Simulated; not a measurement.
This script makes vertical energies of changing the electron count of C₂H₇AlO, SMILES CC[O][AlH2] with the program, Python API.

Script `c2h7alo_ip.py`:
```python
import dft as az

BASIS = "def2-SVPD"
LEVEL = "mp2"


def single_point(molecule, charge=0, unpaired=0):
    calc = (
        molecule.calculation()
        .basis(gaussian=BASIS)
        .correlation(LEVEL)
    )
    if charge:
        calc = calc.charge(charge)
    if unpaired:
        calc = calc.spin("collinear", total=unpaired)
    report = calc.run().report
    if report["published_state_doubts"]:
        print("  doubts:", report["published_state_doubts"])
    return report["free_energy_ev"]

geometry_ang = [
    ("C", [-1.3463, 1.0269, 0.3473]),
    ("C", [-0.1535, 0.1956, 0.3707]),
    ("O", [0.0517, -0.3216, -0.9264]),
    ("Al", [1.6745, -1.3821, -0.8945]),
    ("H", [-2.2708, 0.4623, 0.0017]),
    ("H", [-1.59, 1.5057, 1.3443]),
    ("H", [-1.2241, 1.9119, -0.3754]),
    ("H", [-0.2845, -0.6039, 1.0998]),
    ("H", [0.71, 0.8464, 0.7471]),
    ("H", [3.0362, -0.7478, -1.1505]),
    ("H", [1.462, -2.9502, -0.5435]),
]
geometry = az.Crystal.molecule()
for symbol, xyz in geometry_ang:
    geometry = geometry.atom(symbol, xyz)

parent = single_point(geometry, 0, 0)
cation = single_point(geometry, 1, 1)
print(f"E(N)   = {parent:.5f} eV")
print(f"E(N-1) = {cation:.5f} eV  (1 unpaired)")
print(f"vertical ionisation energy {cation - parent:.3f} eV")
anion = single_point(geometry, -1, 1)
print(f"E(N+1) = {anion:.5f} eV  (1 unpaired)")
print(f"vertical electron affinity {parent - anion:.3f} eV" + ("" if anion < parent else " (unbound in this basis)"))
print(f"fundamental gap IP - EA = {cation + anion - 2 * parent:.3f} eV")
```

What does it cost to change the electron count at this fixed geometry?

At this unrelaxed geometry removing an electron costs 10.02 eV and an added one is unbound in this basis (by 0.27 eV).

What the script printed:

```console
$ python c2h7alo_ip.py
E(N)   = -10802.27331 eV
E(N-1) = -10792.25623 eV  (1 unpaired)
vertical ionisation energy 10.017 eV
E(N+1) = -10802.00109 eV  (1 unpaired)
vertical electron affinity -0.272 eV (unbound in this basis)
fundamental gap IP - EA = 10.289 eV
```

Total energies depend on the basis set; only differences at equal settings carry meaning. The geometry is a force-field or estimated start, not a minimum of this method, and the basis set is short of its limit. All parts are taken at fixed geometry, without zero-point energy. At an unrelaxed start these energies can be a whole eV from those at the minimum, and a small affinity can change sign. A negative electron affinity means that the anion is unbound here; its size hangs on the basis and tends to about zero as the basis grows, and so does its part in any gap built on it. Timing: 25 s on 1 thread of Arm Neoverse V1, on a shared host, peak memory 0.47 GiB.
